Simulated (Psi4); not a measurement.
# C2H5AlO (SMILES [CH3][Al]1[CH2][O]1) at TPSSh/6-31G(d) (spherical functions)

What is the vertical ionisation energy of C2H5AlO at TPSSh/6-31G* (spherical functions)? 

The results are computed with Psi4 1.11.

## (1) The structure to begin with

C2H5AlO has 9 atoms, charge 0, and is taken as a singlet. SMILES: `[CH3][Al]1[CH2][O]1`. The shape is that of a PBE0-D4/def2-TZVP optimisation.

Bond lengths: C1–Al2 1.934 Å, Al2–C3 1.883 Å, Al2–O4 1.707 Å, C3–O4 1.488 Å, C1–H5 1.093 Å, C1–H6 1.091 Å, C1–H7 1.094 Å, C3–H8 1.091 Å, C3–H9 1.091 Å. Some angles: C1–Al2–C3 171.7°, C1–Al2–O4 139.6°, C3–Al2–O4 48.7°, Al2–C3–O4 59.5°, Al2–O4–C3 71.8°, Al2–C1–H5 110.3°, Al2–C1–H6 112.2°, Al2–C1–H7 110.1°, Al2–C3–H8 123.8°, Al2–C3–H9 123.8°.

## (2) Energy and forces at TPSSh/6-31G(d) (spherical functions)

File job.inp:

```
memory 2.2 GB

molecule m {
  0 1
  C     -0.670900     1.320200    -1.081500
  Al     0.051300    -0.076700     0.044200
  C      0.678700    -1.280200     1.349300
  O      0.789300    -1.609500    -0.097900
  H      0.039700     1.575000    -1.872100
  H     -0.900200     2.226000    -0.517500
  H     -1.591200     0.976800    -1.562100
  H      0.038500    -1.980500     1.887700
  H      1.653200    -1.197400     1.832800
  symmetry c1
}

set basis 6-31G*
set puream true
set e_convergence 1e-09
set d_convergence 1e-08
set scf_type pk
set dft_radial_points 99
set dft_spherical_points 590

E, wfn = gradient('tpssh', return_wfn=True)
oeprop(wfn, 'MAYER_INDICES', 'DIPOLE', 'QUADRUPOLE')
print_variables()
```

The run is started by

```console
$ psi4 job.inp job.out -n 1
```

job.out:

```text
[...]
  Running in c1 symmetry.
[...]
  Nuclear repulsion =  145.500629802387095
[...]
  Multiplicity = 1
[...]
  Nalpha       = 19
  Nbeta        = 19
[...]
    Number of basis functions: 70
[...]
   @RKS iter   1:  -396.35027745563923   -2.21374e-01   1.41284e-02 DIIS/ADIIS
[...]
   @RKS iter  12:  -396.85149415573642   -4.32010e-12   8.66397e-09 DIIS
[...]
    Orbital Energies [Eh]
    ---------------------
    Doubly Occupied:
       1A    -55.898799     2A    -19.029159     3A    -10.130428
       4A    -10.117573     5A     -4.070603     6A     -2.618341
       7A     -2.612580     8A     -2.609853     9A     -0.925450
      10A     -0.683851    11A     -0.594190    12A     -0.403599
      13A     -0.401361    14A     -0.398951    15A     -0.389028
      16A     -0.357470    17A     -0.304188    18A     -0.235846
      19A     -0.197164
[...]
  @RKS Final Energy:  -396.85149415573642
   => Energetics <=
    Nuclear Repulsion Energy =            145.5006298023870954
    One-Electron Energy =                -835.9944110531273509
    Two-Electron Energy =                 329.8483489900751806
    DFT Exchange-Correlation Energy =     -36.2060618950713149
    Empirical Dispersion Energy =           0.0000000000000000
    VV10 Nonlocal Energy =                  0.0000000000000000
    Total Energy =                       -396.8514941557364182
[...]
  -Total Gradient:
     Atom            X                  Y                   Z
    ------   -----------------  -----------------  -----------------
       1        0.000856176880    -0.001571882223     0.002088951045
       2        0.005261447318    -0.011089577036    -0.000398211794
       3       -0.000839143157     0.000948101746    -0.011200062447
       4       -0.005844315257     0.012627308837     0.008218152063
       5       -0.001017814784    -0.001216930275     0.002119528498
       6        0.000618033189    -0.002236774190    -0.000854889213
       7        0.002186365746     0.000052102750     0.001505571638
       8        0.000721754912     0.001879880947    -0.000778396014
       9       -0.001923531483     0.000567009520    -0.000676880649
[...]
 Multipole Moments:
 ------------------------------------------------------------------------------------
     Multipole            Electronic (a.u.)      Nuclear  (a.u.)        Total (a.u.)
 ------------------------------------------------------------------------------------
 L = 1.  Multiply by 2.5417464519 to convert [e a0] to [Debye]
 Dipole X            :          0.9318947           -1.4534531           -0.5215585
 Dipole Y            :         -1.8418114            2.9078582            1.0660468
 Dipole Z            :          0.3142415           -0.3945048           -0.0802633
 Magnitude           :                                                    1.1895046
 L = 2.  Multiply by 1.3450342976 to convert [e a0^2] to [Debye ang]
 Quadrupole XX       :        -76.9242768           55.5038516          -21.4204252
 Quadrupole XY       :         88.5851791          -86.9175872            1.6675920
[...]
```

It took 53 s on 1 thread of AMD EPYC 7R43 (Zen 3), shared host; peak memory 1.3 GiB.

## (3) The doublet cation: the energy at UTPSSh/6-31G(d) (spherical functions)

File input.in:

```
memory 2.2 GB

molecule mol {
  1 2
  C     -1.26781726     2.49481643    -2.04373880
  Al     0.09694295    -0.14494199     0.08352589
  C      1.28255712    -2.41922738     2.54980746
  O      1.49156083    -3.04151420    -0.18500419
  H      0.07502213     2.97631865    -3.53775628
  H     -1.70113146     4.20653035    -0.97793327
  H     -3.00693221     1.84588448    -2.95194118
  H      0.07275446    -3.74260259     3.56723601
  H      3.12409523    -2.26275806     3.46349004
  units bohr
  symmetry c1
}

set reference uks
set puream true
set e_convergence 1e-09
set d_convergence 1e-08
set scf_type pk
set dft_radial_points 99
set dft_spherical_points 590
set maxiter 100

energy('tpssh/6-31G*')
print_variables()
```

The run is started by

```console
$ psi4 -i input.in -o input.out -n 1
```

input.out:

```text
[...]
  Running in c1 symmetry.
[...]
  Nuclear repulsion =  145.500629799739670
[...]
  Multiplicity = 2
[...]
  Nalpha       = 19
  Nbeta        = 18
[...]
    Number of basis functions: 70
[...]
   @UKS iter   1:  -396.23405551518204   -1.05152e-01   1.11885e-02 ADIIS/DIIS
[...]
   @UKS iter  14:  -396.54818732449769   -1.19371e-12   5.28101e-09 DIIS
[...]
   @S^2 Observed:                7.540229632E-01
[...]
    Orbital Energies [Eh]
    ---------------------
    Alpha Occupied:
       1A    -56.183184     2A    -19.339048     3A    -10.422565
       4A    -10.307428     5A     -4.349874     6A     -2.895882
       7A     -2.894449     8A     -2.888738     9A     -1.227795
      10A     -0.881785    11A     -0.867321    12A     -0.692102
      13A     -0.672691    14A     -0.633239    15A     -0.579696
      16A     -0.578929    17A     -0.528261    18A     -0.514051
      19A     -0.507339
    Alpha Virtual:
      20A     -0.253359    21A     -0.241431    22A     -0.189004
      23A     -0.114219    24A     -0.095767    25A     -0.065717
[...]
  @UKS Final Energy:  -396.54818732449769
   => Energetics <=
    Nuclear Repulsion Energy =            145.5006297997396700
    One-Electron Energy =                -826.2811331609357239
    Two-Electron Energy =                 320.1459120683557558
    DFT Exchange-Correlation Energy =     -35.9135960316574341
    Empirical Dispersion Energy =           0.0000000000000000
    VV10 Nonlocal Energy =                  0.0000000000000000
    Total Energy =                       -396.5481873244976896
[...]
 Multipole Moments:
 ------------------------------------------------------------------------------------
     Multipole            Electronic (a.u.)      Nuclear  (a.u.)        Total (a.u.)
 ------------------------------------------------------------------------------------
 L = 1.  Multiply by 2.5417464519 to convert [e a0] to [Debye]
 Dipole X            :          1.1774454           -1.4534531           -0.2760077
 Dipole Y            :         -2.2806399            2.9078582            0.6272183
 Dipole Z            :          1.2752013           -0.3945048            0.8806965
 Magnitude           :                                                    1.1158895
[...]
```

Run time: 98 s. Hardware: 1 thread of AMD EPYC 7R43 (Zen 3), shared host; peak memory 1.3 GiB.

## (4) Results

Level: TPSSh/6-31G* (spherical functions).

```
                                          quantity          value
                     singlet C2H5AlO: total energy  -396.85149 Eh
                    singlet C2H5AlO: dipole moment         3.02 D
                      singlet C2H5AlO: HOMO energy       -5.37 eV
                      singlet C2H5AlO: LUMO energy       -0.70 eV
                    singlet C2H5AlO: HOMO–LUMO gap        4.66 eV
         singlet C2H5AlO: largest force on an atom     0.831 eV/Å
                      doublet cation: total energy  -396.54819 Eh
doublet cation: HOMO energy (highest over α and β)      -13.78 eV
 doublet cation: LUMO energy (lowest over α and β)      -11.14 eV
                              doublet cation: ⟨S²⟩          0.754
vertical ionisation energy (to the doublet cation)       8.253 eV
```

What this shows: The vertical ionisation energy comes to 8.25 eV (796 kJ/mol). The largest force (singlet C2H5AlO) is 0.83 eV/Å: the shape isn't a stationary point for this species at this level. The negative HOMO energy of the first species, 5.37 eV, lies 2.89 eV below that difference.
